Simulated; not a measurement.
# Hf2N: what a guessed cell relaxes into, part 2 of 2

The task: take a trial cell of Hf2N to zero force and stress.

DFT PBE, scalar-relativistic, plane waves, PAW. The steps go on from the part before.

## 4. Final relaxation

The end of the coarse run is made exact in the group found at a tolerance of 0.06 Å and reduced to its primitive cell.

Contents of input.yaml:

```yaml
crystal:
  lattice:
    - [5.1233451109, 0.0, 0.0]
    - [-2.5616725555, 4.4369470184, 0.0]
    - [0.0, 0.0, 4.7167767178]
  atoms:
    - { symbol: Hf, position: [0.0, 0.0, 0.7529612618] }
    - { symbol: Hf, position: [0.0, 0.0, 0.2470387382] }
    - { symbol: Hf, position: [0.3333333333, 0.6666666667, 0.0] }
    - { symbol: Hf, position: [0.6666666667, 0.3333333333, 0.0] }
    - { symbol: "N", position: [0.3333333333, 0.6666666667, 0.5] }
    - { symbol: "N", position: [0.6666666667, 0.3333333333, 0.5] }
basis:
  ecutwfc: 420
kpoints:
  mp_grid: { grid: [12, 12, 8] }
hamiltonian:
  xc: pbe
scf:
  occupations: { method: gaussian, width: 0.1 }
output:
  forces: true
  stress: true
  eigenvalues: true
relax:
  adjacent_minimum: "off"
  f_tol: 0.01
  max_steps: 80
  cell: { stress_tol: 0.05 }
```

The run is started by

```
dft run input.yaml --threads 1 --pin off --max-ram 2560MiB --backend cpu --events-out ev --progress --plain --runs-dir out
```

Output:

```text
Warning: RAYON_NUM_THREADS=1 ignored (pool sized by the plan → 1); use --threads N
Engine: dft, x86_64-unknown-linux-gnu
Pseudopotentials: kind: paw
Pseudopotential: Hf, paw, valence charge 26, recommended cutoff 420 eV (normal), Hf.paw
Pseudopotential: N, paw, valence charge 5, recommended cutoff 420 eV (normal), N.paw
Functional definition: PBE
  parameter kappa = 0.804
  parameter beta = 0.06672455060314922
  exchange = pbe_x(kappa = kappa, mu = beta*pi^2/3)
  correlation = pbe_c(beta = beta)
Crystal: 6 atoms, lattice volume = 107.222 Å³
Basis set: ecut = 420 eV, 2085 PW (Γ), exchange–correlation on 72×72×64 points (8 copies of the dense FFT grid, shifted against one another)
Bands: 69, of which v1, the nominal top of the filled ones, is band 57 counted from 1 (56 counted from 0)
Symmetry: 24 space group operations
Space group: P6/mmm (ITA 191), of the structure as read, at distance tolerance 4.8e-5 Å
k-points: 95 of 1152
Non-local potential: Hf, projectors of the file, l = 0: 3, l = 1: 2, l = 2: 2, l = 3: 3
Non-local potential: N, projectors of the file, l = 0: 2, l = 1: 2, l = 2: 1
PAW form: soft (Blöchl's): semilocal exchange-correlation on the pseudo side does not see the compensation charge
PAW one-centre angular grid: Hf, 590 points (default); XC on 64 Gauss nodes
PAW one-centre angular grid: N, 110 points (default); XC on 64 Gauss nodes
Initial density: superposition of atomic densities (neutral atoms: chi_scale 0, normalization atom), corrected by the library's trained network
Initial wavefunctions: pseudopotential atomic-orbital guess
Functional: x = pbe(κ = 0.804, μ = 0.2195149727645171), c = pbe(β = 0.06672455060314922)
SCF iter   1: F=—  HF=-63648.532002 eV  |F-HF|=—  |Δ(HF+E_count)|=         —  Δρ=1.25e-2  dr2=3.93e-1  ethr=1.77e-3  ⟨swp⟩=5.7  Hψ=20369  notcnv=0  defer=15
preconditioner: auto → Kerker (q_TF=auto, 2.756 Å⁻¹)  [metal: Δε(μ)=0.009 eV  Ē_g=16.617 eV  σ=0.100 eV  W_gap=0.05  n_scr=28 (ndim 8)  ℏωp=36.9 eV  f_vac=0.000  D(μ)=4.34/eV (n_scr^D=28)]
SCF iter   2: F=—  HF=-63648.497550 eV  |F-HF|=—  |Δ(HF+E_count)|=   3.45e-2  Δρ=7.16e-3  dr2=1.50e-1  ethr=3.45e-4  ⟨swp⟩=1.1  Hψ=7669  notcnv=0  defer=20
SCF iter   3: F=—  HF=-63648.484492 eV  |F-HF|=—  |Δ(HF+E_count)|=   1.31e-2  Δρ=2.24e-3  dr2=1.23e-2  ethr=1.31e-4  ⟨swp⟩=2.0  Hψ=10074  notcnv=0  defer=20
SCF iter   4: F=—  HF=-63648.476657 eV  |F-HF|=—  |Δ(HF+E_count)|=   7.84e-3  Δρ=1.24e-3  dr2=1.94e-3  ethr=1.08e-5  ⟨swp⟩=3.1  Hψ=12113  notcnv=0  defer=20
SCF iter   5: F=—  HF=-63648.476471 eV  |F-HF|=—  |Δ(HF+E_count)|=   1.86e-4  Δρ=3.58e-4  dr2=1.21e-4  ethr=1.70e-6  ⟨swp⟩=2.4  Hψ=11857  notcnv=0  defer=20
SCF iter   6: F=—  HF=-63648.476430 eV  |F-HF|=—  |Δ(HF+E_count)|=   4.02e-5  Δρ=7.59e-5  dr2=6.41e-6  ethr=1.06e-7  ⟨swp⟩=2.9  Hψ=11789  notcnv=0  defer=28
SCF iter   7: F=—  HF=-63648.476296 eV  |F-HF|=—  |Δ(HF+E_count)|=   1.35e-4  Δρ=5.26e-5  dr2=2.35e-6  ethr=5.62e-9  ⟨swp⟩=3.7  Hψ=15843  notcnv=0  defer=354
SCF iter   8: F=—  HF=-63648.476293 eV  |F-HF|=—  |Δ(HF+E_count)|=   2.86e-6  Δρ=1.99e-5  dr2=4.81e-7  ethr=2.06e-9  ⟨swp⟩=3.0  Hψ=12315  notcnv=0  defer=354
SCF iter   9: F=-63648.476293 eV  HF=-63648.476293 eV  |F-HF|=9.68e-9  |Δ(HF+E_count)|=   2.09e-7  Δρ=6.70e-6  dr2=5.61e-8  ethr=8.77e-11  ⟨swp⟩=12.9  Hψ=39683  notcnv=0
SCF 1 converged in 9 iterations: F = -63648.476293 eV  dr2 = 5.61e-8
relax step   1: F+E_penalty+E_count = -63648.47629257 eV  Δ(F+E_penalty+E_count) = +0.000e0 eV  max|allowed force component| = 3.001e-2 eV/Å  Δτ_max = 0.0000 Å  P = -1.496 GPa  Ω = 107.222 Å³  (9 SCF iters, dr2 threshold 1.00e-7 eV, accepted)
Crystal: 6 atoms, lattice volume = 103.328 Å³
Initial density: handed on by an earlier stage of this run
Initial wavefunctions: those handed on with the density
iter 1 solved again at ethr=2.13e-4 eV; its pass at ethr=3.10e-3 eV (dr2=2.43e-1 eV) is discarded
SCF iter   1: F=—  HF=-63648.493119 eV  |F-HF|=—  |Δ(HF+E_count)|=         —  Δρ=9.86e-3  dr2=2.43e-1  ethr=2.13e-4  ⟨swp⟩=1.2  Hψ=29571  notcnv=0
preconditioner: auto → Kerker (q_TF=auto, 2.773 Å⁻¹)  [metal: Δε(μ)=0.016 eV  Ē_g=16.662 eV  σ=0.100 eV  W_gap=0.09  n_scr=28 (ndim 8)  ℏωp=37.6 eV  f_vac=0.000  D(μ)=4.02/eV (n_scr^D=26)]
SCF iter   2: F=—  HF=-63648.475280 eV  |F-HF|=—  |Δ(HF+E_count)|=   1.78e-2  Δρ=4.97e-3  dr2=7.94e-2  ethr=2.13e-4  ⟨swp⟩=1.0  Hψ=6556  notcnv=0
SCF iter   3: F=—  HF=-63648.465374 eV  |F-HF|=—  |Δ(HF+E_count)|=   9.91e-3  Δρ=1.21e-3  dr2=2.91e-3  ethr=6.96e-5  ⟨swp⟩=1.2  Hψ=6577  notcnv=0
SCF iter   4: F=—  HF=-63648.465308 eV  |F-HF|=—  |Δ(HF+E_count)|=   6.56e-5  Δρ=6.10e-4  dr2=4.80e-4  ethr=2.55e-6  ⟨swp⟩=2.0  Hψ=11587  notcnv=0
SCF iter   5: F=—  HF=-63648.464421 eV  |F-HF|=—  |Δ(HF+E_count)|=   8.87e-4  Δρ=2.93e-4  dr2=6.39e-5  ethr=4.21e-7  ⟨swp⟩=2.5  Hψ=12280  notcnv=0
SCF iter   6: F=—  HF=-63648.464333 eV  |F-HF|=—  |Δ(HF+E_count)|=   8.81e-5  Δρ=8.22e-5  dr2=8.01e-6  ethr=5.60e-8  ⟨swp⟩=2.5  Hψ=12060  notcnv=0
SCF iter   7: F=—  HF=-63648.464334 eV  |F-HF|=—  |Δ(HF+E_count)|=   8.67e-7  Δρ=2.24e-5  dr2=6.94e-7  ethr=7.03e-9  ⟨swp⟩=2.5  Hψ=11710  notcnv=0
SCF iter   8: F=—  HF=-63648.464334 eV  |F-HF|=—  |Δ(HF+E_count)|=   2.98e-7  Δρ=1.67e-5  dr2=2.10e-7  ethr=5.26e-10  ⟨swp⟩=8.2  Hψ=36017  notcnv=0
SCF iter   9: F=-63648.464334 eV  HF=-63648.464334 eV  |F-HF|=3.32e-8  |Δ(HF+E_count)|=   3.56e-7  Δρ=5.58e-6  dr2=2.70e-8  ethr=1.85e-10  ⟨swp⟩=6.1  Hψ=28738  notcnv=0
SCF 2 converged in 9 iterations: F = -63648.464334 eV  dr2 = 2.70e-8
relax step   2: F+E_penalty+E_count = -63648.46433367 eV  Δ(F+E_penalty+E_count) = +1.196e-2 eV  max|allowed force component| = 2.589e-1 eV/Å  Δτ_max = 0.0004 Å  P = +2.738 GPa  Ω = 103.328 Å³  energy of the carried Pulay correction = +5.155e-3 eV  (9 SCF iters, dr2 threshold 6.00e-7 eV, rejected (line search))
Crystal: 6 atoms, lattice volume = 106.038 Å³
iter 1 solved again at ethr=1.39e-4 eV; its pass at ethr=3.10e-3 eV (dr2=1.59e-1 eV) is discarded
SCF iter   1: F=—  HF=-63648.501369 eV  |F-HF|=—  |Δ(HF+E_count)|=         —  Δρ=8.03e-3  dr2=1.60e-1  ethr=1.39e-4  ⟨swp⟩=1.2  Hψ=28200  notcnv=0
preconditioner: auto → Kerker (q_TF=auto, 2.761 Å⁻¹)  [metal: Δε(μ)=0.009 eV  Ē_g=16.617 eV  σ=0.100 eV  W_gap=0.05  n_scr=28 (ndim 8)  ℏωp=37.1 eV  f_vac=0.000  D(μ)=4.78/eV (n_scr^D=46)]
SCF iter   2: F=—  HF=-63648.490408 eV  |F-HF|=—  |Δ(HF+E_count)|=   1.10e-2  Δρ=4.03e-3  dr2=5.11e-2  ethr=1.39e-4  ⟨swp⟩=1.0  Hψ=6557  notcnv=0
SCF iter   3: F=—  HF=-63648.484710 eV  |F-HF|=—  |Δ(HF+E_count)|=   5.70e-3  Δρ=9.00e-4  dr2=1.83e-3  ethr=4.48e-5  ⟨swp⟩=1.6  Hψ=6722  notcnv=0
SCF iter   4: F=—  HF=-63648.484297 eV  |F-HF|=—  |Δ(HF+E_count)|=   4.12e-4  Δρ=2.25e-4  dr2=5.01e-5  ethr=1.60e-6  ⟨swp⟩=2.0  Hψ=10637  notcnv=0
SCF iter   5: F=—  HF=-63648.484203 eV  |F-HF|=—  |Δ(HF+E_count)|=   9.38e-5  Δρ=1.69e-4  dr2=2.55e-5  ethr=4.39e-8  ⟨swp⟩=3.5  Hψ=14721  notcnv=0
SCF iter   6: F=—  HF=-63648.484169 eV  |F-HF|=—  |Δ(HF+E_count)|=   3.45e-5  Δρ=3.68e-5  dr2=1.57e-6  ethr=2.23e-8  ⟨swp⟩=3.2  Hψ=13660  notcnv=0
SCF iter   7: F=—  HF=-63648.484168 eV  |F-HF|=—  |Δ(HF+E_count)|=   4.10e-7  Δρ=1.05e-5  dr2=1.31e-7  ethr=1.38e-9  ⟨swp⟩=3.1  Hψ=12110  notcnv=0
SCF iter   8: F=—  HF=-63648.484169 eV  |F-HF|=—  |Δ(HF+E_count)|=   1.14e-7  Δρ=8.70e-6  dr2=7.83e-8  ethr=1.15e-10  ⟨swp⟩=3.2  Hψ=13931  notcnv=0
SCF iter   9: F=—  HF=-63648.484168 eV  |F-HF|=—  |Δ(HF+E_count)|=   1.10e-7  Δρ=2.01e-6  dr2=3.96e-9  ethr=6.87e-11  ⟨swp⟩=3.1  Hψ=13411  notcnv=0
SCF iter  10: F=—  HF=-63648.484168 eV  |F-HF|=—  |Δ(HF+E_count)|=   1.71e-9  Δρ=7.46e-7  dr2=5.22e-10  ethr=3.47e-12  ⟨swp⟩=3.4  Hψ=13826  notcnv=0
SCF iter  11: F=—  HF=-63648.484168 eV  |F-HF|=—  |Δ(HF+E_count)|=  1.75e-10  Δρ=2.40e-7  dr2=7.75e-11  ethr=1.00e-12  ⟨swp⟩=1.8  Hψ=7241  notcnv=0
SCF iter  12: F=-63648.484168 eV  HF=-63648.484168 eV  |F-HF|=1.46e-11  |Δ(HF+E_count)|=  1.46e-11  Δρ=4.92e-8  dr2=1.82e-12  ethr=1.00e-12  ⟨swp⟩=6.6  Hψ=31739  notcnv=0
SCF 3 converged in 12 iterations: F = -63648.484168 eV  dr2 = 1.82e-12
relax step   3: F+E_penalty+E_count = -63648.48416847 eV  Δ(F+E_penalty+E_count) = -7.876e-3 eV  max|allowed force component| = 2.609e-2 eV/Å  Δτ_max = 0.0004 Å  P = -0.154 GPa  Ω = 106.038 Å³  energy of the carried Pulay correction = +1.547e-3 eV  (12 SCF iters, accepted)
[... 11 lines left out ...]
relax step   4: F+E_penalty+E_count = -63648.48482106 eV  Δ(F+E_penalty+E_count) = -6.526e-4 eV  max|allowed force component| = 9.783e-3 eV/Å  Δτ_max = 0.0002 Å  P = +0.014 GPa  Ω = 105.983 Å³  energy of the carried Pulay correction = +1.620e-3 eV  (6 SCF iters, dr2 threshold 6.00e-7 eV, accepted)
[... 10 lines left out ...]
relax step   5: F+E_penalty+E_count = -63648.48489918 eV  Δ(F+E_penalty+E_count) = -7.812e-5 eV  max|allowed force component| = 1.019e-2 eV/Å  Δτ_max = 0.0001 Å  P = +0.020 GPa  Ω = 106.084 Å³  energy of the carried Pulay correction = +1.487e-3 eV  (6 SCF iters, dr2 threshold 2.22e-7 eV, accepted)
[... 10 lines left out ...]
relax step   6: F+E_penalty+E_count = -63648.48486735 eV  Δ(F+E_penalty+E_count) = +3.183e-5 eV  max|allowed force component| = 7.487e-4 eV/Å  Δτ_max = 0.0001 Å  P = -0.000 GPa  Ω = 106.111 Å³  energy of the carried Pulay correction = +1.451e-3 eV  (6 SCF iters, dr2 threshold 6.49e-9 eV, accepted)
Initial wavefunctions: pseudopotential atomic-orbital guess (no wavefunctions were taken with the density)
iter 1 solved again at ethr=2.43e-8 eV; its pass at ethr=3.10e-3 eV (dr2=2.77e-5 eV) is discarded
SCF iter   1: F=—  HF=-63648.483563 eV  |F-HF|=—  |Δ(HF+E_count)|=         —  Δρ=3.69e-5  dr2=3.50e-7  ethr=2.43e-8  ⟨swp⟩=6.1  Hψ=48626  notcnv=0
preconditioner: auto → Kerker (q_TF=auto, 2.761 Å⁻¹)  [metal: Δε(μ)=0.017 eV  Ē_g=16.624 eV  σ=0.100 eV  W_gap=0.09  n_scr=28 (ndim 8)  ℏωp=37.1 eV  f_vac=0.000  D(μ)=4.53/eV (n_scr^D=28)]
SCF iter   2: F=—  HF=-63648.483441 eV  |F-HF|=—  |Δ(HF+E_count)|=   1.22e-4  Δρ=2.02e-5  dr2=8.09e-8  ethr=3.07e-10  ⟨swp⟩=3.3  Hψ=13769  notcnv=0
SCF iter   3: F=—  HF=-63648.483441 eV  |F-HF|=—  |Δ(HF+E_count)|=   1.34e-7  Δρ=9.97e-6  dr2=1.46e-8  ethr=7.10e-11  ⟨swp⟩=2.2  Hψ=10891  notcnv=0
SCF iter   4: F=—  HF=-63648.483441 eV  |F-HF|=—  |Δ(HF+E_count)|=   5.40e-8  Δρ=1.74e-6  dr2=2.79e-9  ethr=1.28e-11  ⟨swp⟩=2.5  Hψ=11522  notcnv=0
SCF iter   5: F=—  HF=-63648.483441 eV  |F-HF|=—  |Δ(HF+E_count)|=   1.27e-9  Δρ=4.37e-7  dr2=1.23e-10  ethr=2.45e-12  ⟨swp⟩=2.6  Hψ=12411  notcnv=0
SCF iter   6: F=-63648.483441 eV  HF=-63648.483441 eV  |F-HF|=5.82e-11  |Δ(HF+E_count)|=    0.00e0  Δρ=2.23e-7  dr2=4.02e-11  ethr=1.00e-12  ⟨swp⟩=8.4  Hψ=37883  notcnv=0
SCF 7 converged in 6 iterations: F = -63648.483441 eV  dr2 = 4.02e-11
relax step   7: F+E_penalty+E_count = -63648.48344108 eV  Δ(F+E_penalty+E_count) = +1.426e-3 eV  max|allowed force component| = 3.642e-4 eV/Å  Δτ_max = 0.0000 Å  P = -0.015 GPa  Ω = 106.111 Å³  stress off target by 1.89e-2 GPa  SCF on the basis re-selected at this cell (its energy is not comparable with the rows above)  (6 SCF iters)
basis re-selected at this cell: Δ(F+E_penalty+E_count) = +1.426e-3 eV, ΔP = -0.015 GPa vs the last step (what re-selecting the basis moved, of the pressure what is left beyond the Pulay correction that the steps carried, after the strain that the cell walked since its last selection, with what the two solves' SCF thresholds leave and, on support functions, any second-order correction that the steps lacked; it is no measure of the basis error at this ecutwfc). This SCF's stress stands 1.89e-2 GPa from its target on what of the cell is left free (relax.cell.stress_tol is 5.00e-2 GPa) and its largest allowed force component is 3.64e-4 eV/Å (relax.f_tol is 1.00e-2 eV/Å): within both
SCF converged after 6 iterations
Free energy (F): -63648.483441 eV
Harris-Foulkes:  -63648.483441 eV  (|F-HF|=5.82e-11)
Internal energy: -63648.460794 eV  (E = F + TS)
E sigma→0 (E₀):  -63648.472118 eV
Entropy (-TS):   -0.022647 eV (-3.774 meV/atom)
Fermi energy:    17.374975 eV
--- Per-component energies (eV) ---
  E_band       = 3.106524
  E_kinetic    = 1955.975071
  E_local      = -23200.739413  (includes V_loc(G=0)·N_el)
  E_nonlocal   = -4883.382184
  E_hartree    = 10851.251171
  E_xc         = -1320.169285
  E_vxc        = -1217.116689  (∫ρ·V_xc dr)
  E_paw        = -27966.354727  (= ΣΔE_a)
  E_vpaw       = 5645.867045  (= ΣTr[D̂ρ^β])
  E_aug_tail   = 0.000160  (compensation charges beyond the density's cutoff)
  E_ewald      = -19085.041588
  E_smearing   = -0.022647  (= −TS)
  E_closure    = -0.000000  (closes the sum)
  Σ components = -63648.483441   (vs F -63648.483441, Δ=0.00e0)
--- Forces (eV/Å), atoms counted from 1 ---
  atom   1  Hf    -0.00000000     0.00000000     0.00036415
  atom   2  Hf     0.00000000     0.00000000    -0.00036415
  atom   3  Hf     0.00000000    -0.00000000     0.00000000
  atom   4  Hf    -0.00000000     0.00000000    -0.00000000
  atom   5  N      0.00000000    -0.00000000     0.00000000
  atom   6  N     -0.00000000     0.00000000    -0.00000000
  max |Σ_I F_I| component: 1.02e-16 eV/Å
--- Stress (GPa, compression-positive) ---
       -0.018873       0.000000      -0.000000
        0.000000      -0.018873      -0.000000
       -0.000000      -0.000000      -0.006131
  P = ⅓ Tr σ = -0.0146 GPa (-0.146 kbar)
--- Band table (eV; the first three rows and the last of 95) ---
  k-point 0: bands = ["-44.5583", "-44.3996", "-44.3299", "-43.9292", "-15.4727", "-13.4012", "-13.4012", "-13.3924", "-13.3924", "-13.0175", "-12.8790", "-12.7491", "-12.7491", "-12.6052", "-12.6052", "-10.7844", "3.8932", "5.0679", "5.5607", "5.5784", "5.5996", "5.6216", "5.6216", "5.6443", "5.6443", "5.6552", "5.6560", "5.6560", "5.6606", "5.6717", "5.6717", "5.6796", "5.7045", "5.7045", "5.7092", "5.7455", "5.7455", "5.7964", "5.8074", "5.8075", "5.8113", "5.8537", "5.8537", "5.9382", "5.9382", "6.0038", "12.1798", "14.3038", "14.3038", "14.6938", "14.6938", "14.7901", "15.1417", "16.1514", "16.1514", "16.4049", "17.0176", "17.0176", "18.7108", "18.7108", "19.3285", "19.3285", "19.9401", "19.9401", "20.3525", "20.3525", "20.7287", "20.8167", "23.2042"]
  k-point 1: bands = ["-44.5367", "-44.3989", "-44.3298", "-43.9540", "-15.3241", "-13.3922", "-13.3922", "-13.3784", "-13.3784", "-13.0201", "-12.8810", "-12.7599", "-12.7599", "-12.6200", "-12.6200", "-11.0053", "3.9613", "5.1065", "5.5641", "5.5784", "5.6062", "5.6302", "5.6302", "5.6442", "5.6442", "5.6544", "5.6564", "5.6564", "5.6606", "5.6726", "5.6726", "5.6863", "5.7050", "5.7050", "5.7291", "5.7491", "5.7491", "5.7968", "5.8054", "5.8071", "5.8216", "5.8493", "5.8493", "5.9224", "5.9224", "5.9737", "12.1587", "14.1994", "14.1994", "14.5539", "14.8208", "14.8208", "15.6456", "16.0135", "16.1101", "16.1101", "17.1326", "17.1326", "18.7954", "18.7954", "19.3646", "19.3646", "19.6829", "19.7321", "19.7321", "20.7172", "20.7172", "21.8347", "23.1218"]
  k-point 2: bands = ["-44.4774", "-44.3944", "-44.3298", "-44.0236", "-14.8926", "-13.3919", "-13.3919", "-13.3148", "-13.3148", "-13.0263", "-12.8858", "-12.8020", "-12.8020", "-12.6485", "-12.6485", "-11.6069", "4.1321", "5.1894", "5.5695", "5.5785", "5.6301", "5.6441", "5.6441", "5.6501", "5.6501", "5.6536", "5.6606", "5.6621", "5.6621", "5.6749", "5.6749", "5.7068", "5.7068", "5.7070", "5.7597", "5.7597", "5.7657", "5.7980", "5.8034", "5.8059", "5.8368", "5.8368", "5.8722", "5.8801", "5.8801", "5.9012", "11.9478", "13.9814", "13.9814", "14.3707", "15.1524", "15.1524", "15.2024", "16.0113", "16.0113", "16.8809", "17.3570", "17.3570", "18.7489", "19.0241", "19.0241", "19.4661", "19.4661", "19.5788", "19.5788", "21.2799", "21.2799", "22.6237", "22.7822"]
  k-point 94: bands = ["-44.3679", "-44.3679", "-44.2778", "-44.2203", "-13.6479", "-13.3143", "-13.2881", "-13.2881", "-13.2251", "-13.0696", "-13.0696", "-12.8306", "-12.8306", "-12.8232", "-12.8232", "-12.7814", "4.8638", "4.8638", "5.6128", "5.6128", "5.6177", "5.6177", "5.6286", "5.6476", "5.6476", "5.6659", "5.6744", "5.6921", "5.6921", "5.7102", "5.7280", "5.7479", "5.7525", "5.7525", "5.7663", "5.7663", "5.7906", "5.7906", "5.7970", "5.7971", "5.7991", "5.7991", "5.8013", "5.8014", "5.8389", "5.8389", "12.8838", "13.1835", "13.1835", "14.8464", "14.9246", "14.9246", "15.3927", "15.3927", "16.9048", "16.9048", "17.0841", "18.1181", "19.2247", "19.2343", "19.2343", "19.6474", "19.6474", "20.7441", "20.9935", "20.9935", "21.0662", "21.3948", "21.3948"]
--- Relaxed structure (6 steps of the walk, 5 accepted, 1 SCFs on fresh bases) ---
  F+E_penalty+E_count = -63648.48344108 eV   max|allowed force component| = 3.642e-4 eV/Å   (the final SCF, on the basis selected at the relaxed cell)
  cell:  # Å, volume = 106.1108 Å³
    - [5.112373956689085, 2.880582895151355e-11, 1.107724515413094e-33]
    - [-2.5561869783694884, 4.42744572012431, -1.5731371766320094e-33]
    - [5.099099407678587e-34, -1.0835586241316997e-33, 4.687960393537925]
  atoms:
    - { symbol: Hf, position: [2.3364620663422607e-34, 1.2479415159214268e-34, 0.7528503649245074] }
    - { symbol: Hf, position: [1.8273609034579854e-34, -3.7799951328697112e-34, 0.2471496350754925] }
    - { symbol: Hf, position: [0.33333333333333326, 0.6666666666666666, -4.276423536147513e-50] }
    - { symbol: Hf, position: [0.6666666666666666, 0.3333333333333333, -2.1382117680737565e-50] }
    - { symbol: N, position: [0.33333333333333326, 0.6666666666666666, 0.49999999999999994] }
    - { symbol: N, position: [0.6666666666666666, 0.3333333333333333, 0.49999999999999994] }
```

Wall time 11 min (1 thread of Intel Xeon at 2.50GHz (Skylake/Cascade Lake), shared host); peak memory 0.76 GiB.

The steps of the relaxation:

| step | energy from step 1 (eV/cell) | largest force component (eV/Å) | pressure (GPa) | volume (Å³) |
| --- | --- | --- | --- | --- |
| 1 | 0.0000 | 0.0300 | -1.50 | 107.22 |
| 2 | 0.0120 | 0.2589 | 2.74 | 103.33 |
| 3 | -0.0079 | 0.0261 | -0.15 | 106.04 |
| 4 | -0.0085 | 0.0098 | 0.01 | 105.98 |
| 5 | -0.0086 | 0.0102 | 0.02 | 106.08 |
| 6 | -0.0086 | 0.0007 | 0.00 | 106.11 |
| 7 | -0.0071 | 0.0004 | -0.01 | 106.11 |

Step 1 is the start. Step 7 repeats the geometry before it on a plane-wave basis chosen anew for that cell, so its energy need not be comparable with the rows above. Step 2 was tried and not accepted.

|  | before | after | change |
| --- | --- | --- | --- |
| a (Å) | 5.123 | 5.112 | -0.2 % |
| b (Å) | 5.123 | 5.112 | -0.2 % |
| c (Å) | 4.717 | 4.688 | -0.6 % |
| volume (Å³/atom) | 17.87 | 17.69 | -1.0 % |
| shortest distance (Å) | 2.330 | 2.317 | -0.6 % |
| space group (0.01 Å) | P6/mmm | P6/mmm | same |

Forces and stress were held to the start's 24 operations: a distortion of lower symmetry was not tested.

## 5. Results

This closing draws on all 2 parts. Changes of volume or cell count from the first structure of part 1.

| quantity | value |
| --- | --- |
| symmetry at the end (tolerance 0.05 Å) | space group P6/mmm (No. 191) |
| conventional cell | a = 5.112 Å, b = 5.112 Å, c = 4.688 Å, α = 90.00°, β = 90.00°, γ = 120.00° |
| volume | 17.69 Å³/atom |
| energy over the elements (uncorrected; H, N, O, F and Cl as molecules) | +0.83 eV/atom |
| gap on the mesh | none (metal) |

In words: The space group P6/mmm (No. 191) is kept, and the volume per atom grows by 5.1 % from the first guess. The formation energy is positive, so the separate elements lie lower. No finished test with a distortion of lower symmetry is shown, so the end may be a saddle point. The runs treat Hf without spin-orbit coupling.
